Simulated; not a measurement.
# MoPb: a trial structure relaxed, part 3 of 4

Aim: relax MoPb from this start, CrB type (Cmcm, No. 63), and see where it ends.

DFT PBE, scalar-relativistic, plane waves, PAW.

## (5) The relaxation

input.yaml

```yaml
crystal:
  lattice:
    - [1.7738175046, -5.385124735, 0.0]
    - [1.7738175046, 5.385124735, 0.0]
    - [0.0, 0.0, 4.4479712695]
  atoms:
    - { symbol: Mo, position: [0.9365113431, 0.0634886569, 0.75] }
    - { symbol: Mo, position: [0.0634886569, 0.9365113431, 0.25] }
    - { symbol: Pb, position: [0.6569508588, 0.3430491412, 0.75] }
    - { symbol: Pb, position: [0.3430491412, 0.6569508588, 0.25] }
basis:
  ecutwfc: 420
kpoints:
  mp_grid: { grid: [14, 14, 10] }
hamiltonian:
  xc: pbe
scf:
  occupations: { method: gaussian, width: 0.1 }
output:
  forces: true
  stress: true
  eigenvalues: true
relax:
  adjacent_minimum: "off"
  f_tol: 0.01
  max_steps: 80
  cell: { stress_tol: 0.05 }
```

Run with:

```bash
dft run input.yaml --threads 1 --pin off --max-ram 2560MiB --backend cpu --events-out ev --progress --plain --runs-dir out
```

The log of the run:

```text
Warning: RAYON_NUM_THREADS=1 ignored (pool sized by the plan → 1); use --threads N
Engine: dft, aarch64-unknown-linux-gnu
Pseudopotentials: kind: paw
Pseudopotential: Mo, paw, valence charge 14, recommended cutoff 420 eV (normal), Mo.paw
Pseudopotential: Pb, paw, valence charge 14, recommended cutoff 420 eV (normal), Pb.paw
Functional definition: PBE
  parameter kappa = 0.804
  parameter beta = 0.06672455060314922
  exchange = pbe_x(kappa = kappa, mu = beta*pi^2/3)
  correlation = pbe_c(beta = beta)
Crystal: 4 atoms, lattice volume = 84.976 Å³
Basis set: ecut = 420 eV, 1651 PW (Γ), exchange–correlation on 80×80×60 points (8 copies of the dense FFT grid, shifted against one another)
Bands: 34, of which v1, the nominal top of the filled ones, is band 28 counted from 1 (27 counted from 0)
Symmetry: 8 space group operations
Space group: Cmcm (ITA 63), of the structure as read, at distance tolerance 4.4e-5 Å
k-points: 342 of 1960
Non-local potential: Mo, projectors of the file, l = 0: 3, l = 1: 2, l = 2: 2, l = 3: 1
Non-local potential: Pb, projectors of the file, l = 0: 2, l = 1: 2, l = 2: 2, l = 3: 2
PAW form: soft (Blöchl's): semilocal exchange-correlation on the pseudo side does not see the compensation charge
PAW one-centre angular grid: Mo, 590 points (default); XC on 64 Gauss nodes
PAW one-centre angular grid: Pb, 590 points (default); XC on 64 Gauss nodes
Initial density: superposition of atomic densities (neutral atoms: chi_scale 0, normalization atom), corrected by the library's trained network
Initial wavefunctions: pseudopotential atomic-orbital guess
Functional: x = pbe(κ = 0.804, μ = 0.2195149727645171), c = pbe(β = 0.06672455060314922)
SCF iter   1: F=—  HF=-33722.400411 eV  |F-HF|=—  |Δ(HF+E_count)|=         —  Δρ=6.39e-3  dr2=2.95e-2  ethr=1.77e-3  ⟨swp⟩=6.6  Hψ=48022  notcnv=0
preconditioner: auto → Kerker (q_TF=auto, 2.545 Å⁻¹)  [metal: Δε(μ)=0.008 eV  Ē_g=11.845 eV  σ=0.100 eV  W_gap=0.04  n_scr=26 (ndim 8)  ℏωp=25.5 eV  f_vac=0.000  D(μ)=2.06/eV (n_scr^D=12)]
SCF iter   2: F=—  HF=-33722.397744 eV  |F-HF|=—  |Δ(HF+E_count)|=   2.67e-3  Δρ=3.68e-3  dr2=1.05e-2  ethr=5.27e-5  ⟨swp⟩=1.8  Hψ=16151  notcnv=0
SCF iter   3: F=—  HF=-33722.396032 eV  |F-HF|=—  |Δ(HF+E_count)|=   1.71e-3  Δρ=5.36e-4  dr2=3.80e-4  ethr=1.87e-5  ⟨swp⟩=2.0  Hψ=13973  notcnv=0
SCF iter   4: F=—  HF=-33722.395959 eV  |F-HF|=—  |Δ(HF+E_count)|=   7.22e-5  Δρ=1.23e-4  dr2=1.99e-5  ethr=6.79e-7  ⟨swp⟩=2.0  Hψ=14604  notcnv=0
SCF iter   5: F=—  HF=-33722.395925 eV  |F-HF|=—  |Δ(HF+E_count)|=   3.48e-5  Δρ=3.62e-5  dr2=1.10e-6  ethr=3.56e-8  ⟨swp⟩=2.8  Hψ=19650  notcnv=0
SCF iter   6: F=-33722.395925 eV  HF=-33722.395925 eV  |F-HF|=3.75e-9  |Δ(HF+E_count)|=   7.10e-8  Δρ=7.52e-6  dr2=4.49e-8  ethr=1.79e-10  ⟨swp⟩=9.7  Hψ=60235  notcnv=0
SCF 1 converged in 6 iterations: F = -33722.395925 eV  dr2 = 4.49e-8
relax step   1: F+E_penalty+E_count = -33722.39592471 eV  Δ(F+E_penalty+E_count) = +0.000e0 eV  max|allowed force component| = 1.169e-1 eV/Å  Δτ_max = 0.0000 Å  P = +0.165 GPa  Ω = 84.976 Å³  (6 SCF iters, dr2 threshold 1.00e-7 eV, accepted)
Crystal: 4 atoms, lattice volume = 85.757 Å³
Basis set: ecut = 420 eV, 1663 PW (Γ), exchange–correlation on 80×80×60 points (8 copies of the dense FFT grid, shifted against one another)
Initial density: handed on by an earlier stage of this run
Initial wavefunctions: those handed on with the density
iter 1 solved again at ethr=3.70e-6 eV; its pass at ethr=3.10e-3 eV (dr2=2.07e-3 eV) is discarded
SCF iter   1: F=—  HF=-33722.395651 eV  |F-HF|=—  |Δ(HF+E_count)|=         —  Δρ=1.79e-3  dr2=2.05e-3  ethr=3.70e-6  ⟨swp⟩=2.0  Hψ=71464  notcnv=0
preconditioner: auto → Kerker (q_TF=auto, 2.541 Å⁻¹)  [metal: Δε(μ)=0.012 eV  Ē_g=11.802 eV  σ=0.100 eV  W_gap=0.07  n_scr=26 (ndim 8)  ℏωp=25.4 eV  f_vac=0.000  D(μ)=2.19/eV (n_scr^D=12)]
SCF iter   2: F=—  HF=-33722.395362 eV  |F-HF|=—  |Δ(HF+E_count)|=   2.89e-4  Δρ=1.04e-3  dr2=8.45e-4  ethr=3.66e-6  ⟨swp⟩=1.0  Hψ=11628  notcnv=0
SCF iter   3: F=—  HF=-33722.395166 eV  |F-HF|=—  |Δ(HF+E_count)|=   1.96e-4  Δρ=1.59e-4  dr2=2.72e-5  ethr=1.51e-6  ⟨swp⟩=2.1  Hψ=14808  notcnv=0
SCF iter   4: F=—  HF=-33722.395130 eV  |F-HF|=—  |Δ(HF+E_count)|=   3.61e-5  Δρ=3.20e-5  dr2=9.23e-7  ethr=4.85e-8  ⟨swp⟩=2.6  Hψ=18807  notcnv=0
iter 5 did not close the SCF: its close was put off for the readings that it lacked (scf_convergence_deferred on its scf_iter line)
SCF iter   5: F=-33722.395130 eV  HF=-33722.395130 eV  |F-HF|=1.89e-10  |Δ(HF+E_count)|=   7.56e-8  Δρ=8.53e-6  dr2=6.69e-8  ethr=1.65e-9  ⟨swp⟩=2.3  Hψ=16237  notcnv=0
SCF iter   6: F=-33722.395130 eV  HF=-33722.395130 eV  |F-HF|=9.02e-10  |Δ(HF+E_count)|=   9.41e-9  Δρ=2.23e-6  dr2=4.27e-9  ethr=1.19e-10  ⟨swp⟩=3.1  Hψ=44321  notcnv=0
SCF 2 converged in 6 iterations: F = -33722.395130 eV  dr2 = 4.27e-9
relax step   2: F+E_penalty+E_count = -33722.39512970 eV  Δ(F+E_penalty+E_count) = +7.950e-4 eV  max|allowed force component| = 2.032e-1 eV/Å  Δτ_max = 0.0143 Å  P = -0.195 GPa  Ω = 85.757 Å³  energy of the carried Pulay correction = -1.355e-4 eV  (6 SCF iters, dr2 threshold 4.00e-7 eV, rejected (line search))
Crystal: 4 atoms, lattice volume = 85.274 Å³
iter 1 solved again at ethr=1.19e-6 eV; its pass at ethr=3.10e-3 eV (dr2=6.67e-4 eV) is discarded
SCF iter   1: F=—  HF=-33722.398103 eV  |F-HF|=—  |Δ(HF+E_count)|=         —  Δρ=1.08e-3  dr2=6.40e-4  ethr=1.19e-6  ⟨swp⟩=2.2  Hψ=70966  notcnv=0
preconditioner: auto → Kerker (q_TF=auto, 2.544 Å⁻¹)  [metal: Δε(μ)=0.001 eV  Ē_g=11.817 eV  σ=0.100 eV  W_gap=0.00  n_scr=26 (ndim 8)  ℏωp=25.4 eV  f_vac=0.000  D(μ)=2.12/eV (n_scr^D=12)]
SCF iter   2: F=—  HF=-33722.398022 eV  |F-HF|=—  |Δ(HF+E_count)|=   8.12e-5  Δρ=6.24e-4  dr2=2.55e-4  ethr=1.14e-6  ⟨swp⟩=1.0  Hψ=11628  notcnv=0
SCF iter   3: F=—  HF=-33722.397974 eV  |F-HF|=—  |Δ(HF+E_count)|=   4.83e-5  Δρ=8.90e-5  dr2=9.38e-6  ethr=4.55e-7  ⟨swp⟩=2.2  Hψ=15663  notcnv=0
SCF iter   4: F=—  HF=-33722.397938 eV  |F-HF|=—  |Δ(HF+E_count)|=   3.56e-5  Δρ=1.90e-5  dr2=3.28e-7  ethr=1.68e-8  ⟨swp⟩=2.0  Hψ=15368  notcnv=0
SCF iter   5: F=—  HF=-33722.397938 eV  |F-HF|=—  |Δ(HF+E_count)|=   8.52e-8  Δρ=5.00e-6  dr2=2.22e-8  ethr=5.86e-10  ⟨swp⟩=2.3  Hψ=17644  notcnv=0
SCF iter   6: F=—  HF=-33722.397938 eV  |F-HF|=—  |Δ(HF+E_count)|=   3.17e-9  Δρ=1.25e-6  dr2=1.35e-9  ethr=3.97e-11  ⟨swp⟩=2.5  Hψ=17010  notcnv=0
SCF iter   7: F=—  HF=-33722.397938 eV  |F-HF|=—  |Δ(HF+E_count)|=  3.06e-10  Δρ=3.15e-7  dr2=8.84e-11  ethr=2.41e-12  ⟨swp⟩=2.5  Hψ=17297  notcnv=0
SCF iter   8: F=-33722.397938 eV  HF=-33722.397938 eV  |F-HF|=7.28e-12  |Δ(HF+E_count)|=  1.46e-11  Δρ=8.68e-8  dr2=1.15e-11  ethr=1.00e-12  ⟨swp⟩=5.4  Hψ=43969  notcnv=0
SCF 3 converged in 8 iterations: F = -33722.397938 eV  dr2 = 1.15e-11
relax step   3: F+E_penalty+E_count = -33722.39793785 eV  Δ(F+E_penalty+E_count) = -2.013e-3 eV  max|allowed force component| = 4.833e-3 eV/Å  Δτ_max = 0.0052 Å  P = +0.043 GPa  Ω = 85.274 Å³  energy of the carried Pulay correction = -5.185e-5 eV  (8 SCF iters, accepted)
Crystal: 4 atoms, lattice volume = 85.407 Å³
Basis set: ecut = 420 eV, 1655 PW (Γ), exchange–correlation on 80×80×60 points (8 copies of the dense FFT grid, shifted against one another)
iter 1 solved again at ethr=2.04e-7 eV; its pass at ethr=3.10e-3 eV (dr2=1.14e-4 eV) is discarded
SCF iter   1: F=—  HF=-33722.398156 eV  |F-HF|=—  |Δ(HF+E_count)|=         —  Δρ=2.70e-4  dr2=9.05e-5  ethr=2.04e-7  ⟨swp⟩=3.1  Hψ=68128  notcnv=0
preconditioner: auto → Kerker (q_TF=auto, 2.543 Å⁻¹)  [metal: Δε(μ)=0.004 eV  Ē_g=11.815 eV  σ=0.100 eV  W_gap=0.02  n_scr=26 (ndim 8)  ℏωp=25.4 eV  f_vac=0.000  D(μ)=2.10/eV (n_scr^D=12)]
SCF iter   2: F=—  HF=-33722.398109 eV  |F-HF|=—  |Δ(HF+E_count)|=   4.63e-5  Δρ=1.61e-4  dr2=3.73e-5  ethr=1.62e-7  ⟨swp⟩=1.0  Hψ=11628  notcnv=0
SCF iter   3: F=—  HF=-33722.398099 eV  |F-HF|=—  |Δ(HF+E_count)|=   1.01e-5  Δρ=3.16e-5  dr2=1.34e-6  ethr=6.65e-8  ⟨swp⟩=2.0  Hψ=14925  notcnv=0
iter 4 did not close the SCF: its close was put off for the readings that it lacked (scf_convergence_deferred on its scf_iter line)
SCF iter   4: F=-33722.398099 eV  HF=-33722.398099 eV  |F-HF|=8.92e-9  |Δ(HF+E_count)|=   2.80e-7  Δρ=7.73e-6  dr2=5.31e-8  ethr=2.39e-9  ⟨swp⟩=2.6  Hψ=18297  notcnv=0
iter 5 did not close the SCF: its close was put off for the readings that it lacked (scf_convergence_deferred on its scf_iter line)
SCF iter   5: F=-33722.398099 eV  HF=-33722.398099 eV  |F-HF|=2.91e-11  |Δ(HF+E_count)|=   2.89e-9  Δρ=1.47e-6  dr2=2.06e-9  ethr=9.49e-11  ⟨swp⟩=2.2  Hψ=15784  notcnv=0
SCF iter   6: F=-33722.398099 eV  HF=-33722.398099 eV  |F-HF|=5.09e-11  |Δ(HF+E_count)|=  3.93e-10  Δρ=3.96e-7  dr2=2.05e-10  ethr=3.68e-12  ⟨swp⟩=2.7  Hψ=37807  notcnv=0
SCF 4 converged in 6 iterations: F = -33722.398099 eV  dr2 = 2.05e-10
relax step   4: F+E_penalty+E_count = -33722.39809900 eV  Δ(F+E_penalty+E_count) = -1.611e-4 eV  max|allowed force component| = 1.671e-2 eV/Å  Δτ_max = 0.0011 Å  P = -0.054 GPa  Ω = 85.407 Å³  energy of the carried Pulay correction = -7.491e-5 eV  (6 SCF iters, dr2 threshold 1.32e-7 eV, accepted)
Crystal: 4 atoms, lattice volume = 85.369 Å³
iter 1 solved again at ethr=1.90e-8 eV; its pass at ethr=3.10e-3 eV (dr2=1.07e-5 eV) is discarded
SCF iter   1: F=—  HF=-33722.398158 eV  |F-HF|=—  |Δ(HF+E_count)|=         —  Δρ=1.05e-4  dr2=1.06e-5  ethr=1.90e-8  ⟨swp⟩=2.5  Hψ=60552  notcnv=0
preconditioner: auto → Kerker (q_TF=auto, 2.543 Å⁻¹)  [metal: Δε(μ)=0.003 eV  Ē_g=11.815 eV  σ=0.100 eV  W_gap=0.02  n_scr=26 (ndim 8)  ℏωp=25.4 eV  f_vac=0.000  D(μ)=2.11/eV (n_scr^D=12)]
SCF iter   2: F=—  HF=-33722.398125 eV  |F-HF|=—  |Δ(HF+E_count)|=   3.36e-5  Δρ=5.71e-5  dr2=3.13e-6  ethr=1.89e-8  ⟨swp⟩=1.3  Hψ=11749  notcnv=0
SCF iter   3: F=—  HF=-33722.398124 eV  |F-HF|=—  |Δ(HF+E_count)|=   5.60e-7  Δρ=9.53e-6  dr2=1.97e-7  ethr=5.59e-9  ⟨swp⟩=2.1  Hψ=13859  notcnv=0
iter 4 did not close the SCF: its close was put off for the readings that it lacked (scf_convergence_deferred on its scf_iter line)
SCF iter   4: F=-33722.398124 eV  HF=-33722.398124 eV  |F-HF|=5.70e-9  |Δ(HF+E_count)|=   4.57e-8  Δρ=3.18e-6  dr2=1.22e-8  ethr=3.52e-10  ⟨swp⟩=2.0  Hψ=14510  notcnv=0
iter 5 did not close the SCF: its close was put off for the readings that it lacked (scf_convergence_deferred on its scf_iter line)
SCF iter   5: F=-33722.398124 eV  HF=-33722.398124 eV  |F-HF|=1.89e-10  |Δ(HF+E_count)|=   1.81e-9  Δρ=8.71e-7  dr2=7.20e-10  ethr=2.19e-11  ⟨swp⟩=2.4  Hψ=17115  notcnv=0
SCF iter   6: F=-33722.398124 eV  HF=-33722.398124 eV  |F-HF|=7.28e-12  |Δ(HF+E_count)|=  5.09e-11  Δρ=2.43e-7  dr2=6.88e-11  ethr=1.29e-12  ⟨swp⟩=2.5  Hψ=38797  notcnv=0
SCF 5 converged in 6 iterations: F = -33722.398124 eV  dr2 = 6.88e-11
relax step   5: F+E_penalty+E_count = -33722.39812415 eV  Δ(F+E_penalty+E_count) = -2.515e-5 eV  max|allowed force component| = 8.159e-4 eV/Å  Δτ_max = 0.0009 Å  P = +0.010 GPa  Ω = 85.369 Å³  energy of the carried Pulay correction = -6.838e-5 eV  (6 SCF iters, dr2 threshold 1.75e-8 eV, accepted)
Initial wavefunctions: pseudopotential atomic-orbital guess (no wavefunctions were taken with the density)
iter 1 solved again at ethr=2.07e-8 eV; its pass at ethr=3.10e-3 eV (dr2=1.16e-5 eV) is discarded
SCF iter   1: F=—  HF=-33722.398220 eV  |F-HF|=—  |Δ(HF+E_count)|=         —  Δρ=4.11e-5  dr2=5.17e-8  ethr=2.07e-8  ⟨swp⟩=4.0  Hψ=85956  notcnv=0
SCF iter   2: F=—  HF=-33722.398192 eV  |F-HF|=—  |Δ(HF+E_count)|=   2.84e-5  Δρ=2.09e-5  dr2=1.32e-8  ethr=9.23e-11  ⟨swp⟩=2.2  Hψ=20533  notcnv=0
SCF iter   3: F=—  HF=-33722.398193 eV  |F-HF|=—  |Δ(HF+E_count)|=   1.46e-6  Δρ=6.91e-7  dr2=8.25e-11  ethr=2.35e-11  ⟨swp⟩=2.1  Hψ=21291  notcnv=0
iter 4 did not close the SCF: its close was put off for the readings that it lacked (scf_convergence_deferred on its scf_iter line)
SCF iter   4: F=-33722.398193 eV  HF=-33722.398193 eV  |F-HF|=7.28e-12  |Δ(HF+E_count)|=  8.51e-10  Δρ=7.81e-8  dr2=4.35e-12  ethr=1.00e-12  ⟨swp⟩=1.0  Hψ=11635  notcnv=0
iter 5 did not close the SCF: its close was put off for the readings that it lacked (scf_convergence_deferred on its scf_iter line)
SCF iter   5: F=-33722.398193 eV  HF=-33722.398193 eV  |F-HF|=7.28e-12  |Δ(HF+E_count)|=  7.28e-12  Δρ=2.44e-8  dr2=7.88e-13  ethr=1.00e-12  ⟨swp⟩=1.0  Hψ=11628  notcnv=0
iter 6 did not close the SCF: its close was put off for the readings that it lacked (scf_convergence_deferred on its scf_iter line)
SCF iter   6: F=-33722.398193 eV  HF=-33722.398193 eV  |F-HF|=0.00e0  |Δ(HF+E_count)|=  7.28e-12  Δρ=8.23e-9  dr2=1.19e-13  ethr=1.00e-12  ⟨swp⟩=1.0  Hψ=11628  notcnv=0
iter 7 did not close the SCF: its close was put off for the readings that it lacked (scf_convergence_deferred on its scf_iter line)
SCF iter   7: F=-33722.398193 eV  HF=-33722.398193 eV  |F-HF|=7.28e-12  |Δ(HF+E_count)|=  7.28e-12  Δρ=2.95e-9  dr2=1.07e-14  ethr=1.00e-12  ⟨swp⟩=1.0  Hψ=11628  notcnv=0
SCF iter   8: F=-33722.398193 eV  HF=-33722.398193 eV  |F-HF|=7.28e-12  |Δ(HF+E_count)|=    0.00e0  Δρ=6.15e-10  dr2=4.37e-16  ethr=1.00e-12  ⟨swp⟩=2.9  Hψ=33301  notcnv=0
SCF 6 converged in 8 iterations: F = -33722.398193 eV  dr2 = 4.37e-16
relax step   6: F+E_penalty+E_count = -33722.39819329 eV  Δ(F+E_penalty+E_count) = -6.914e-5 eV  max|allowed force component| = 8.142e-4 eV/Å  Δτ_max = 0.0000 Å  P = +0.010 GPa  Ω = 85.369 Å³  stress off target by 1.62e-2 GPa  SCF on the basis re-selected at this cell (its energy is not comparable with the rows above)  (8 SCF iters)
basis re-selected at this cell: Δ(F+E_penalty+E_count) = -6.914e-5 eV, ΔP = -0.000 GPa vs the last step (what re-selecting the basis moved, of the pressure what is left beyond the Pulay correction that the steps carried, after the strain that the cell walked since its last selection, with what the two solves' SCF thresholds leave and, on support functions, any second-order correction that the steps lacked; it is no measure of the basis error at this ecutwfc). This SCF's stress stands 1.62e-2 GPa from its target on what of the cell is left free (relax.cell.stress_tol is 5.00e-2 GPa) and its largest allowed force component is 8.14e-4 eV/Å (relax.f_tol is 1.00e-2 eV/Å): within both
SCF converged after 8 iterations
Free energy (F): -33722.398193 eV
Harris-Foulkes:  -33722.398193 eV  (|F-HF|=7.28e-12)
Internal energy: -33722.387666 eV  (E = F + TS)
E sigma→0 (E₀):  -33722.392930 eV
Entropy (-TS):   -0.010527 eV (-2.632 meV/atom)
Fermi energy:    15.350464 eV
--- Per-component energies (eV) ---
  E_band       = -196.081896
  E_kinetic    = 1466.455833
  E_local      = -3795.250268  (includes V_loc(G=0)·N_el)
  E_nonlocal   = 990.326263
  E_hartree    = 1418.023267
  E_xc         = -805.448069
  E_vxc        = -719.759491  (∫ρ·V_xc dr)
  E_paw        = -27223.980996  (= ΣΔE_a)
  E_vpaw       = -973.900977  (= ΣTr[D̂ρ^β])
  E_aug_tail   = 0.000210  (compensation charges beyond the density's cutoff)
  E_ewald      = -5772.513907
  E_smearing   = -0.010527  (= −TS)
  E_closure    = 0.000000  (closes the sum)
  Σ components = -33722.398193   (vs F -33722.398193, Δ=0.00e0)
--- Forces (eV/Å), atoms counted from 1 ---
  atom   1  Mo     0.00000000     0.00081418     0.00000000
  atom   2  Mo    -0.00000000    -0.00081418    -0.00000000
  atom   3  Pb     0.00000000     0.00051644     0.00000000
  atom   4  Pb    -0.00000000    -0.00051644    -0.00000000
  max |Σ_I F_I| component: 2.17e-19 eV/Å
--- Stress (GPa, compression-positive) ---
        0.004754       0.000000      -0.000000
        0.000000       0.016193       0.000000
       -0.000000       0.000000       0.008346
  P = ⅓ Tr σ = 0.0098 GPa (0.098 kbar)
--- Band table (eV; the first three rows and the last of 342) ---
  k-point 0: bands = ["-45.3763", "-45.1871", "-19.8529", "-19.5152", "-19.5056", "-19.3472", "-19.2537", "-18.8773", "-1.2910", "-1.2301", "-1.2183", "-1.2054", "-1.2028", "-1.1392", "-1.0758", "-1.0698", "-1.0399", "-0.9819", "4.2428", "7.4801", "11.5140", "13.2579", "13.4920", "14.2705", "14.3211", "14.5041", "14.5999", "15.0876", "15.1147", "15.4398", "16.8568", "17.1238", "17.9342", "20.2474"]
  k-point 1: bands = ["-45.3717", "-45.1918", "-19.8491", "-19.5183", "-19.5112", "-19.3513", "-19.2397", "-18.8824", "-1.2877", "-1.2364", "-1.2069", "-1.2029", "-1.2015", "-1.1475", "-1.0728", "-1.0677", "-1.0401", "-0.9883", "4.3226", "7.4301", "11.5875", "13.0928", "13.4924", "13.9653", "14.1153", "14.6047", "14.9085", "14.9100", "15.0063", "15.4937", "17.0303", "17.2190", "17.9011", "20.2467"]
  k-point 2: bands = ["-45.3584", "-45.2054", "-19.8365", "-19.5538", "-19.4994", "-19.3635", "-19.2008", "-18.8983", "-1.2816", "-1.2319", "-1.2119", "-1.1985", "-1.1775", "-1.1628", "-1.0825", "-1.0527", "-1.0402", "-1.0055", "4.5571", "7.2654", "11.7969", "12.6422", "13.4634", "13.6976", "13.9063", "14.4488", "14.6282", "14.7669", "15.4598", "15.5338", "16.8799", "17.7544", "17.8785", "19.5606"]
  k-point 341: bands = ["-45.2822", "-45.2822", "-19.7257", "-19.7257", "-19.4318", "-19.4318", "-19.0208", "-19.0208", "-1.2396", "-1.2396", "-1.2004", "-1.2004", "-1.1288", "-1.1288", "-1.1115", "-1.1115", "-1.0324", "-1.0324", "6.4057", "6.4057", "10.4504", "10.4504", "13.3800", "13.3800", "14.0622", "14.0622", "14.1857", "14.1857", "16.4848", "16.4848", "17.6297", "17.6297", "20.6886", "20.6886"]
--- Relaxed structure (5 steps of the walk, 4 accepted, 1 SCFs on fresh bases) ---
  F+E_penalty+E_count = -33722.39819329 eV   max|allowed force component| = 8.142e-4 eV/Å   (the final SCF, on the basis selected at the relaxed cell)
  cell:  # Å, volume = 85.3693 Å³
    - [1.7885378846394615, -5.3713912261698065, 2.6987769108151284e-34]
    - [1.7885378846394615, 5.3713912261698065, 6.23735367217082e-34]
    - [1.1691085189867824e-33, 1.4613856265142276e-34, 4.443105173217984]
  atoms:
    - { symbol: Mo, position: [0.9369733886635501, 0.06302661133644988, 0.7500000000000001] }
    - { symbol: Mo, position: [0.06302661133644988, 0.9369733886635501, 0.25] }
    - { symbol: Pb, position: [0.6567944458446225, 0.34320555415537746, 0.7500000000000001] }
    - { symbol: Pb, position: [0.34320555415537746, 0.6567944458446225, 0.25] }
```

Run time: 6.6 min. Hardware: 1 thread of Arm Neoverse V1, shared host; peak memory 0.92 GiB.

The steps of the relaxation:

```
step  E - E(step 1) (eV/cell)  largest force component (eV/Å)  pressure (GPa)  volume (Å³)
   1                   0.0000                          0.1169            0.16        84.98
   2                   0.0008                          0.2032           -0.20        85.76
   3                  -0.0020                          0.0048            0.04        85.27
   4                  -0.0022                          0.0167           -0.05        85.41
   5                  -0.0022                          0.0008            0.01        85.37
   6                  -0.0023                          0.0008            0.01        85.37
```

Step 1 is the start. Step 6 repeats the geometry before it on a plane-wave basis chosen anew for that cell, so its energy need not be comparable with the rows above. Step 2 was tried and not accepted.

Lengths and angles in the start's conventional setting:

|  | before | after | change |
| --- | --- | --- | --- |
| a (Å) | 3.548 | 3.577 | +0.8 % |
| b (Å) | 10.770 | 10.743 | -0.3 % |
| c (Å) | 4.448 | 4.443 | -0.1 % |
| volume (Å³/atom) | 21.24 | 21.34 | +0.5 % |
| shortest distance (Å) | 2.611 | 2.602 | -0.3 % |
| space group (0.01 Å) | Cmcm | Cmcm | same |

The run keeps the 8 symmetry operations of the start, so it could not have lowered the symmetry.

(Continued in part 4 of 4.)
